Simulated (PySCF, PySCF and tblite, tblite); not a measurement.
# C6H12O2: conformers and averaged spectra, part 3 of 4

PySCF and tblite. Atoms count from 0. The steps go on from the part before.

## Step 16: Shieldings, conformer 4: PBE0/pcSseg-1

The job: settings as JSON, then the geometry in Å.

```
{"job": {"xc": "PBE0", "basis": "pcSseg-1", "kind": "nmr", "pop": false}, "charge": 0, "multiplicity": 1}
C      2.688575    -0.307871    -0.452913
O      1.336254    -0.130529    -0.734076
C      0.578216     0.511041     0.259899
C     -0.849490     0.572625    -0.264141
C     -1.449501    -0.829303    -0.284685
C     -1.304976    -1.481629     1.081025
O      0.031713    -1.501270     1.515195
C      0.587721    -0.221788     1.601253
H      3.161594     0.623049    -0.079039
H      3.186990    -0.593255    -1.390646
H      2.869883    -1.109655     0.286670
H      0.973819     1.536243     0.430724
H     -1.440729     1.233082     0.393162
H     -0.846102     1.022832    -1.268408
H     -0.911317    -1.437648    -1.028123
H     -2.511418    -0.803067    -0.577713
H     -1.643953    -2.528009     1.062431
H     -1.932614    -0.941309     1.823179
H      1.611810    -0.343881     1.984557
H      0.037813     0.405500     2.335896
```

What it wrote:

```text
coarse grid: 16128 points
cycle   1  E = -385.6207441839  dE =  1.073e+00  |g| = 7.399e-01  |ddm| = 3.799e+00
cycle   2  E = -385.4990091240  dE =  1.217e-01  |g| = 1.109e+00  |ddm| = 1.715e+00
cycle   3  E = -385.7244525238  dE = -2.254e-01  |g| = 8.410e-02  |ddm| = 1.157e+00
cycle   4  E = -385.7255471079  dE = -1.095e-03  |g| = 3.540e-02  |ddm| = 7.657e-02
cycle   5  E = -385.7258321597  dE = -2.851e-04  |g| = 8.757e-03  |ddm| = 3.383e-02
cycle   6  E = -385.7258483637  dE = -1.620e-05  |g| = 1.356e-03  |ddm| = 8.289e-03
cycle   7  E = -385.7258487344  dE = -3.708e-07  |g| = 3.950e-04  |ddm| = 1.309e-03
final grid: 154128 points
cycle   8  E = -385.7967771702  dE = -5.637e-05  |g| = 1.397e-02  |ddm| = 4.387e-02
cycle   9  E = -385.7967405983  dE =  3.657e-05  |g| = 2.014e-02  |ddm| = 2.224e-02
cycle  10  E = -385.7968143658  dE = -7.377e-05  |g| = 1.503e-03  |ddm| = 1.341e-02
cycle  11  E = -385.7968148630  dE = -4.972e-07  |g| = 2.690e-04  |ddm| = 1.705e-03
cycle  12  E = -385.7968148777  dE = -1.465e-08  |g| = 6.786e-05  |ddm| = 3.250e-04
cycle  13  E = -385.7968148785  dE = -8.562e-10  |g| = 2.608e-05  |ddm| = 8.327e-05
converged SCF energy = -385.7968148785

GIAO shielding tensors (ppm)
atom      isotropic    diamagn.    paramagn.     s11        s22        s33       span
  0 C      129.372     242.883    -113.511     97.764    109.694    180.657     82.893
  1 O      307.112     399.369     -92.257    267.960    309.635    343.742     75.782
  2 C      110.131     246.907    -136.776     85.296     92.911    152.186     66.890
  3 C      152.374     246.412     -94.038    139.501    153.729    163.891     24.390
  4 C      161.080     247.615     -86.535    148.145    165.989    169.106     20.961
  5 C      114.944     243.882    -128.938     90.947    101.110    152.774     61.827
  6 O      303.232     395.127     -91.895    258.571    312.814    338.312     79.741
  7 C      118.562     247.471    -128.909     88.894    104.607    162.184     73.291
  8 H       28.550      28.521       0.029     24.844     25.646     35.160     10.316
  9 H       27.588      27.929      -0.341     23.448     25.052     34.263     10.816
 10 H       27.668      29.133      -1.465     23.233     26.023     33.747     10.514
 11 H       28.559      32.568      -4.009     24.978     27.649     33.049      8.070
 12 H       29.978      31.306      -1.328     26.893     27.577     35.465      8.572
 13 H       29.449      30.802      -1.353     25.567     27.341     35.437      9.870
 14 H       29.107      30.550      -1.444     25.230     28.234     33.855      8.626
 15 H       30.447      29.526       0.921     26.141     27.709     37.490     11.349
 16 H       27.446      27.668      -0.223     22.975     26.316     33.045     10.070
 17 H       28.088      28.796      -0.709     23.087     27.691     33.484     10.397
 18 H       27.092      30.447      -3.355     23.694     26.620     30.961      7.267
 19 H       28.436      30.643      -2.207     24.360     27.364     33.584      9.224
```

Run time: 21 s. Hardware: 1 thread of Arm Neoverse V2, shared host; peak memory 1.1 GiB.

In short: HOMO -6.95 eV, LUMO 1.37 eV; dipole 1.35 D.

## Step 17: Single-point energy, conformer 4: PBE0/def2-TZVP

The job, as its differences from that of step 16:

```diff
@@ -1,2 +1,2 @@
-{"job": {"xc": "PBE0", "basis": "pcSseg-1", "kind": "nmr", "pop": false}, "charge": 0, "multiplicity": 1}
+{"job": {"xc": "PBE0", "basis": "def2-TZVP", "kind": "sp"}, "charge": 0, "multiplicity": 1}
 C      2.688575    -0.307871    -0.452913
```

What it wrote:

```text
coarse grid: 16128 points
cycle   1  E = -385.8856371600  dE =  1.059e+00  |g| = 7.660e-01  |ddm| = 3.171e+00
cycle   2  E = -385.7311903378  dE =  1.544e-01  |g| = 1.199e+00  |ddm| = 2.383e+00
cycle   3  E = -385.9959248168  dE = -2.647e-01  |g| = 9.232e-02  |ddm| = 1.768e+00
cycle   4  E = -385.9972297572  dE = -1.305e-03  |g| = 4.048e-02  |ddm| = 8.637e-02
cycle   5  E = -385.9975894990  dE = -3.597e-04  |g| = 1.073e-02  |ddm| = 3.721e-02
cycle   6  E = -385.9976140679  dE = -2.457e-05  |g| = 1.714e-03  |ddm| = 1.295e-02
cycle   7  E = -385.9976146379  dE = -5.700e-07  |g| = 6.043e-04  |ddm| = 2.098e-03
final grid: 154128 points
cycle   8  E = -385.9857627074  dE = -1.247e-04  |g| = 1.345e-02  |ddm| = 1.402e-01
cycle   9  E = -385.9857299504  dE =  3.276e-05  |g| = 1.921e-02  |ddm| = 2.469e-02
cycle  10  E = -385.9857963446  dE = -6.639e-05  |g| = 1.716e-03  |ddm| = 1.235e-02
cycle  11  E = -385.9857969320  dE = -5.874e-07  |g| = 4.216e-04  |ddm| = 2.348e-03
cycle  12  E = -385.9857969705  dE = -3.852e-08  |g| = 1.112e-04  |ddm| = 8.153e-04
cycle  13  E = -385.9857969730  dE = -2.462e-09  |g| = 3.331e-05  |ddm| = 1.384e-04
cycle  14  E = -385.9857969732  dE = -2.448e-10  |g| = 5.518e-06  |ddm| = 4.022e-05
converged SCF energy = -385.9857969732
```

Wall time 26 s (1 thread of Arm Neoverse V2, shared host); peak memory 1.2 GiB.

This run: HOMO -6.97 eV, LUMO 1.14 eV; dipole 1.29 D.

## Step 18: Shieldings, conformer 5: PBE0/pcSseg-1

The job: settings as JSON, then the geometry in Å.

```
{"job": {"xc": "PBE0", "basis": "pcSseg-1", "kind": "nmr", "pop": false}, "charge": 0, "multiplicity": 1}
C      2.499129     0.593039    -0.455859
O      1.294686     0.023550    -0.859065
C      0.589447    -0.654554     0.151079
C     -0.079976     0.303707     1.138362
C     -1.196363     1.068465     0.438580
C     -2.150429     0.088860    -0.225952
O     -1.482680    -0.751165    -1.129778
C     -0.470463    -1.508285    -0.531468
H      2.368341     1.422700     0.265314
H      2.993196     0.998052    -1.350448
H      3.173970    -0.154286     0.007608
H      1.280156    -1.332683     0.696286
H     -0.493565    -0.291390     1.971874
H      0.660170     0.986520     1.584912
H     -0.761836     1.717537    -0.338143
H     -1.744230     1.712114     1.145605
H     -2.927843     0.613886    -0.800863
H     -2.663609    -0.517571     0.552517
H      0.000342    -2.099400    -1.329768
H     -0.893593    -2.208420     0.220729
```

What it wrote:

```text
coarse grid: 16128 points
cycle   1  E = -385.6185072764  dE =  1.074e+00  |g| = 7.433e-01  |ddm| = 3.800e+00
cycle   2  E = -385.4937959869  dE =  1.247e-01  |g| = 1.117e+00  |ddm| = 1.801e+00
cycle   3  E = -385.7234895094  dE = -2.297e-01  |g| = 8.785e-02  |ddm| = 1.224e+00
cycle   4  E = -385.7246881611  dE = -1.199e-03  |g| = 3.746e-02  |ddm| = 8.186e-02
cycle   5  E = -385.7250098806  dE = -3.217e-04  |g| = 8.903e-03  |ddm| = 3.572e-02
cycle   6  E = -385.7250267404  dE = -1.686e-05  |g| = 1.257e-03  |ddm| = 8.657e-03
cycle   7  E = -385.7250270615  dE = -3.211e-07  |g| = 3.940e-04  |ddm| = 1.279e-03
final grid: 154128 points
cycle   8  E = -385.7961616633  dE = -4.044e-05  |g| = 1.428e-02  |ddm| = 2.975e-02
cycle   9  E = -385.7961221362  dE =  3.953e-05  |g| = 2.071e-02  |ddm| = 2.225e-02
cycle  10  E = -385.7962000956  dE = -7.796e-05  |g| = 1.526e-03  |ddm| = 1.412e-02
cycle  11  E = -385.7962006220  dE = -5.265e-07  |g| = 2.286e-04  |ddm| = 1.781e-03
cycle  12  E = -385.7962006324  dE = -1.032e-08  |g| = 6.435e-05  |ddm| = 2.733e-04
cycle  13  E = -385.7962006331  dE = -7.765e-10  |g| = 2.511e-05  |ddm| = 7.521e-05
converged SCF energy = -385.7962006331

GIAO shielding tensors (ppm)
atom      isotropic    diamagn.    paramagn.     s11        s22        s33       span
  0 C      128.253     243.207    -114.953     93.200    109.212    182.348     89.148
  1 O      305.035     398.223     -93.188    278.380    298.346    338.379     59.999
  2 C      109.081     247.633    -138.551     82.459     91.994    152.791     70.333
  3 C      160.319     248.767     -88.448    144.707    162.597    173.654     28.947
  4 C      161.681     247.655     -85.974    147.766    166.141    171.135     23.369
  5 C      115.304     243.594    -128.290     92.086    102.755    151.070     58.984
  6 O      299.979     394.758     -94.779    252.917    312.758    334.262     81.345
  7 C      111.127     242.896    -131.769     91.831    103.584    137.967     46.136
  8 H       27.888      29.889      -2.001     23.349     26.432     33.883     10.534
  9 H       27.570      28.010      -0.440     23.538     24.979     34.194     10.656
 10 H       28.550      28.528       0.022     24.591     25.855     35.205     10.614
 11 H       28.700      32.710      -4.010     25.138     28.166     32.797      7.658
 12 H       30.296      31.841      -1.545     27.057     27.816     36.015      8.958
 13 H       29.107      31.803      -2.695     24.585     28.355     34.382      9.798
 14 H       29.307      30.729      -1.422     25.300     28.568     34.053      8.753
 15 H       30.450      29.629       0.821     26.047     27.877     37.425     11.377
 16 H       27.454      27.736      -0.282     23.039     26.322     33.001      9.961
 17 H       28.108      28.759      -0.651     23.240     27.718     33.367     10.127
 18 H       27.373      28.831      -1.459     23.245     26.535     32.338      9.093
 19 H       28.044      29.555      -1.511     23.690     27.455     32.987      9.298
```

It took 21 s on 1 thread of Arm Neoverse V2, shared host; peak memory 1.1 GiB.

Key values: HOMO -6.97 eV, LUMO 1.28 eV; dipole 2.53 D.

## Step 19: Single-point energy, conformer 5: PBE0/def2-TZVP

The job, as its differences from that of step 18:

```diff
@@ -1,2 +1,2 @@
-{"job": {"xc": "PBE0", "basis": "pcSseg-1", "kind": "nmr", "pop": false}, "charge": 0, "multiplicity": 1}
+{"job": {"xc": "PBE0", "basis": "def2-TZVP", "kind": "sp"}, "charge": 0, "multiplicity": 1}
 C      2.499129     0.593039    -0.455859
```

What it wrote:

```text
coarse grid: 16128 points
cycle   1  E = -385.8842474057  dE =  1.060e+00  |g| = 7.693e-01  |ddm| = 3.173e+00
cycle   2  E = -385.7265013361  dE =  1.577e-01  |g| = 1.208e+00  |ddm| = 2.346e+00
cycle   3  E = -385.9957527458  dE = -2.693e-01  |g| = 9.622e-02  |ddm| = 1.738e+00
cycle   4  E = -385.9971749386  dE = -1.422e-03  |g| = 4.284e-02  |ddm| = 8.897e-02
cycle   5  E = -385.9975815519  dE = -4.066e-04  |g| = 1.091e-02  |ddm| = 3.943e-02
cycle   6  E = -385.9976070974  dE = -2.555e-05  |g| = 1.626e-03  |ddm| = 1.240e-02
cycle   7  E = -385.9976076220  dE = -5.246e-07  |g| = 5.956e-04  |ddm| = 2.038e-03
final grid: 154128 points
cycle   8  E = -385.9851775140  dE = -9.775e-05  |g| = 1.370e-02  |ddm| = 1.040e-01
cycle   9  E = -385.9851417397  dE =  3.577e-05  |g| = 1.975e-02  |ddm| = 2.145e-02
cycle  10  E = -385.9852119219  dE = -7.018e-05  |g| = 1.723e-03  |ddm| = 1.296e-02
cycle  11  E = -385.9852125369  dE = -6.150e-07  |g| = 3.735e-04  |ddm| = 2.261e-03
cycle  12  E = -385.9852125671  dE = -3.022e-08  |g| = 9.856e-05  |ddm| = 5.848e-04
cycle  13  E = -385.9852125690  dE = -1.894e-09  |g| = 3.281e-05  |ddm| = 1.204e-04
cycle  14  E = -385.9852125693  dE = -2.420e-10  |g| = 4.624e-06  |ddm| = 3.339e-05
converged SCF energy = -385.9852125693
```

It took 24 s on 1 thread of Arm Neoverse V2, shared host; peak memory 1.2 GiB.

In short: HOMO -6.98 eV, LUMO 1.05 eV; dipole 2.35 D.

## Step 20: Couplings, conformer 1: B3LYP/pcSseg-1+pcJ-1

The job: settings as JSON, then the geometry in Å.

```
{"job": {"xc": "B3LYP", "basis": {"default": "pcSseg-1", "H": "pcJ-1"}, "nuclei": ["H", "F", "P", "Si", "B"], "kind": "j"}, "charge": 0, "multiplicity": 1}
C     -2.872965    -0.319359    -0.037250
O     -1.817536     0.327883     0.605755
C     -0.557264     0.147403     0.018265
C      0.364715     1.244354     0.522112
C      1.788291     1.013692     0.029080
C      2.232975    -0.404481     0.348680
O      1.337052    -1.355831    -0.166946
C      0.044789    -1.218722     0.356632
H     -3.804989     0.002273     0.447590
H     -2.815002    -1.421701     0.033991
H     -2.926355    -0.051191    -1.110328
H     -0.635527     0.219476    -1.087543
H     -0.023382     2.226332     0.210761
H      0.333956     1.223684     1.625834
H      2.483149     1.737930     0.483425
H      1.836239     1.161404    -1.063096
H      2.325356    -0.528478     1.448699
H      3.214913    -0.625831    -0.094915
H      0.042992    -1.330697     1.461547
H     -0.556558    -2.037458    -0.065426
```

What it wrote:

```text
coarse grid: 16128 points
cycle   1  E = -386.0598097688  dE =  9.805e-01  |g| = 8.054e-01  |ddm| = 3.405e+00
cycle   2  E = -385.9118135363  dE =  1.480e-01  |g| = 1.216e+00  |ddm| = 1.940e+00
cycle   3  E = -386.1795919941  dE = -2.678e-01  |g| = 1.059e-01  |ddm| = 1.311e+00
cycle   4  E = -386.1812932548  dE = -1.701e-03  |g| = 4.675e-02  |ddm| = 9.388e-02
cycle   5  E = -386.1818070894  dE = -5.138e-04  |g| = 9.195e-03  |ddm| = 4.311e-02
cycle   6  E = -386.1818240704  dE = -1.698e-05  |g| = 2.088e-03  |ddm| = 9.193e-03
cycle   7  E = -386.1818250012  dE = -9.308e-07  |g| = 5.188e-04  |ddm| = 1.795e-03
final grid: 154128 points
cycle   8  E = -386.2685052712  dE = -6.273e-05  |g| = 7.791e-03  |ddm| = 2.900e-02
cycle   9  E = -386.2684934461  dE =  1.183e-05  |g| = 1.106e-02  |ddm| = 1.258e-02
cycle  10  E = -386.2685181783  dE = -2.473e-05  |g| = 1.103e-03  |ddm| = 7.673e-03
cycle  11  E = -386.2685184067  dE = -2.284e-07  |g| = 2.608e-04  |ddm| = 1.227e-03
cycle  12  E = -386.2685184201  dE = -1.337e-08  |g| = 5.221e-05  |ddm| = 2.636e-04
cycle  13  E = -386.2685184206  dE = -4.959e-10  |g| = 1.759e-05  |ddm| = 5.982e-05
converged SCF energy = -386.2685184206

Indirect spin-spin couplings (Hz)
  i      j    bonds     total        FC       PSO       DSO        SD
  8 H    9 H    2    -12.541   -12.325     2.114    -2.330         -
  8 H   10 H    2    -13.144   -12.900     2.139    -2.383         -
  8 H   11 H    4     -0.582    -0.296     1.336    -1.623         -
  8 H   13 H    5     -0.173    -0.028     0.694    -0.839         -
  8 H   17 H    7     -0.193    -0.026     0.862    -1.029         -
  8 H   19 H    5     -0.243    -0.091     0.732    -0.884         -
  9 H   10 H    2     -8.987    -8.819     1.986    -2.154         -
  9 H   11 H    4      0.333     0.419     0.122    -0.208         -
  9 H   12 H    5     -0.179     0.037     1.107    -1.323         -
  9 H   13 H    5     -0.169     0.010     0.807    -0.986         -
  9 H   14 H    6     -0.186    -0.025     0.870    -1.031         -
  9 H   19 H    5      0.164    -0.277    -2.286     2.726         -
 10 H   11 H    4      0.283    -0.064    -1.841     2.189         -
 10 H   13 H    5     -0.154     0.055     1.054    -1.264         -
 10 H   16 H    7     -0.155    -0.002     0.777    -0.930         -
 10 H   18 H    5     -0.241    -0.034     1.062    -1.269         -
 11 H   12 H    3      5.078     5.042    -0.204     0.241         -
 11 H   13 H    3     11.744    12.116     2.098    -2.470         -
 11 H   14 H    4     -0.687    -0.496     1.190    -1.381         -
 11 H   16 H    5     -0.278    -0.020     1.257    -1.516         -
 11 H   17 H    5     -0.178     0.013     0.838    -1.029         -
 11 H   18 H    3     10.238    10.600     2.071    -2.433         -
 11 H   19 H    3      5.119     5.047    -0.241     0.313         -
 12 H   13 H    2    -14.199   -14.263     1.651    -1.586         -
 12 H   14 H    3      3.280     3.375     0.318    -0.413         -
 12 H   15 H    3      4.382     4.400     0.005    -0.023         -
 12 H   16 H    4     -0.727    -0.521     1.257    -1.464         -
 12 H   17 H    4      1.535     1.755     1.472    -1.692         -
 12 H   18 H    4     -0.638    -0.427     1.282    -1.493         -
 12 H   19 H    4      2.142     2.403     1.545    -1.806         -
 13 H   14 H    3      4.875     4.894    -0.003    -0.015         -
 13 H   15 H    3     14.889    15.241     2.168    -2.520         -
 13 H   17 H    4     -0.538    -0.291     1.262    -1.509         -
 13 H   19 H    4     -0.519    -0.271     1.260    -1.507         -
 14 H   15 H    2    -14.903   -14.908     1.891    -1.886         -
 14 H   16 H    3      2.557     2.557     0.014    -0.014         -
 14 H   17 H    3      1.556     1.640     0.331    -0.415         -
 14 H   18 H    5     -0.227    -0.048     0.827    -1.006         -
 14 H   19 H    5      0.380     0.671     1.532    -1.823         -
 15 H   16 H    3     13.198    13.607     2.195    -2.604         -
 15 H   17 H    3      5.417     5.440    -0.019    -0.004         -
 15 H   18 H    5     -0.328    -0.055     1.319    -1.592         -
 16 H   17 H    2    -12.810   -12.705     1.693    -1.798         -
 16 H   18 H    4      0.282    -0.001    -1.631     1.914         -
 16 H   19 H    4     -0.705    -0.421     1.356    -1.641         -
 17 H   18 H    4     -0.703    -0.408     1.398    -1.693         -
 18 H   19 H    2    -12.093   -12.078     1.425    -1.440         -
```

It took 43 s on 1 thread of Arm Neoverse V2, shared host; peak memory 1.1 GiB.

In short: HOMO -6.71 eV, LUMO 1.13 eV; dipole 0.58 D.

## Step 21: Couplings, conformer 2: B3LYP/pcSseg-1+pcJ-1

The job: settings as JSON, then the geometry in Å.

```
{"job": {"xc": "B3LYP", "basis": {"default": "pcSseg-1", "H": "pcJ-1"}, "nuclei": ["H", "F", "P", "Si", "B"], "kind": "j"}, "charge": 0, "multiplicity": 1}
C      2.831796    -0.186636     0.118602
O      1.748669     0.646837     0.392431
C      0.561074     0.319280    -0.275626
C     -0.147788    -0.899518     0.308709
C     -1.533330    -1.047719    -0.311113
C     -2.298999     0.261373    -0.207804
O     -1.585173     1.321167    -0.790147
C     -0.346791     1.539354    -0.174745
H      3.713095     0.235058     0.621931
H      3.042978    -0.243185    -0.967629
H      2.686235    -1.218531     0.490544
H      0.767115     0.134507    -1.351939
H      0.446588    -1.815115     0.160217
H     -0.232832    -0.742293     1.398813
H     -2.098388    -1.857149     0.178934
H     -1.440555    -1.318165    -1.376669
H     -2.512341     0.486486     0.859283
H     -3.263207     0.203513    -0.734267
H     -0.468965     1.791392     0.899764
H      0.125670     2.400026    -0.669504
```

What it wrote:

```text
coarse grid: 16128 points
cycle   1  E = -386.0592595922  dE =  9.835e-01  |g| = 8.035e-01  |ddm| = 3.418e+00
cycle   2  E = -385.9120563822  dE =  1.472e-01  |g| = 1.212e+00  |ddm| = 1.941e+00
cycle   3  E = -386.1784886598  dE = -2.664e-01  |g| = 1.081e-01  |ddm| = 1.326e+00
cycle   4  E = -386.1802710737  dE = -1.782e-03  |g| = 4.768e-02  |ddm| = 9.951e-02
cycle   5  E = -386.1808059334  dE = -5.349e-04  |g| = 9.434e-03  |ddm| = 4.461e-02
cycle   6  E = -386.1808240717  dE = -1.814e-05  |g| = 1.883e-03  |ddm| = 9.447e-03
cycle   7  E = -386.1808248316  dE = -7.599e-07  |g| = 5.254e-04  |ddm| = 1.720e-03
final grid: 154128 points
cycle   8  E = -386.2685540484  dE = -6.194e-05  |g| = 8.594e-03  |ddm| = 3.144e-02
cycle   9  E = -386.2685383134  dE =  1.573e-05  |g| = 1.257e-02  |ddm| = 1.391e-02
cycle  10  E = -386.2685691339  dE = -3.082e-05  |g| = 1.156e-03  |ddm| = 8.717e-03
cycle  11  E = -386.2685693921  dE = -2.582e-07  |g| = 2.652e-04  |ddm| = 1.283e-03
cycle  12  E = -386.2685694067  dE = -1.457e-08  |g| = 5.599e-05  |ddm| = 2.863e-04
cycle  13  E = -386.2685694072  dE = -5.771e-10  |g| = 1.889e-05  |ddm| = 6.459e-05
converged SCF energy = -386.2685694072

Indirect spin-spin couplings (Hz)
  i      j    bonds     total        FC       PSO       DSO        SD
  8 H    9 H    2    -12.967   -12.724     2.137    -2.380         -
  8 H   10 H    2    -12.508   -12.289     2.113    -2.332         -
  8 H   11 H    4     -0.615    -0.328     1.339    -1.626         -
  8 H   12 H    5     -0.265    -0.101     0.767    -0.932         -
  8 H   15 H    6     -0.153     0.001     0.794    -0.949         -
  8 H   17 H    7     -0.192    -0.028     0.854    -1.018         -
  9 H   10 H    2     -8.953    -8.782     1.982    -2.153         -
  9 H   11 H    4      0.367     0.041    -1.761     2.086         -
  9 H   13 H    5     -0.242    -0.035     1.041    -1.248         -
  9 H   17 H    7     -0.151    -0.014     0.690    -0.827         -
 10 H   11 H    4      0.389     0.495     0.212    -0.318         -
 10 H   18 H    5     -0.153     0.010     0.760    -0.923         -
 11 H   12 H    3      4.794     4.760    -0.219     0.253         -
 11 H   13 H    3     11.065    11.424     2.077    -2.436         -
 11 H   14 H    4     -0.805    -0.619     1.187    -1.373         -
 11 H   16 H    5     -0.265    -0.005     1.258    -1.518         -
 11 H   17 H    5     -0.175     0.019     0.854    -1.048         -
 11 H   18 H    3     10.358    10.735     2.088    -2.464         -
 11 H   19 H    3      5.618     5.541    -0.259     0.336         -
 12 H   13 H    2    -13.507   -13.588     1.613    -1.532         -
 12 H   14 H    3      3.533     3.609     0.226    -0.302         -
 12 H   15 H    3      4.271     4.277    -0.042     0.036         -
 12 H   16 H    4     -0.705    -0.502     1.221    -1.424         -
 12 H   17 H    4      1.444     1.658     1.450    -1.664         -
 12 H   18 H    4     -0.686    -0.468     1.263    -1.481         -
 12 H   19 H    4      2.068     2.329     1.539    -1.799         -
 13 H   14 H    3      4.712     4.735    -0.004    -0.019         -
 13 H   15 H    3     14.861    15.210     2.157    -2.505         -
 13 H   17 H    4     -0.510    -0.264     1.245    -1.491         -
 13 H   19 H    4     -0.525    -0.282     1.289    -1.532         -
 14 H   15 H    2    -15.012   -15.020     1.880    -1.872         -
 14 H   16 H    3      2.420     2.424     0.032    -0.036         -
 14 H   17 H    3      1.606     1.686     0.312    -0.391         -
 14 H   18 H    5     -0.234    -0.051     0.851    -1.034         -
 14 H   19 H    5      0.348     0.640     1.548    -1.840         -
 15 H   16 H    3     13.143    13.552     2.194    -2.603         -
 15 H   17 H    3      5.263     5.289    -0.007    -0.019         -
 15 H   18 H    5     -0.331    -0.056     1.323    -1.599         -
 16 H   17 H    2    -12.863   -12.760     1.689    -1.792         -
 16 H   18 H    4      0.281     0.003    -1.609     1.888         -
 16 H   19 H    4     -0.745    -0.455     1.398    -1.688         -
 17 H   18 H    4     -0.702    -0.408     1.402    -1.697         -
 18 H   19 H    2    -12.590   -12.564     1.478    -1.503         -
```

Wall time 43 s (1 thread of Arm Neoverse V2, shared host); peak memory 1.3 GiB.

Key values: HOMO -6.82 eV, LUMO 1.07 eV; dipole 2.00 D.

(Part 3 of 4 ends here.)
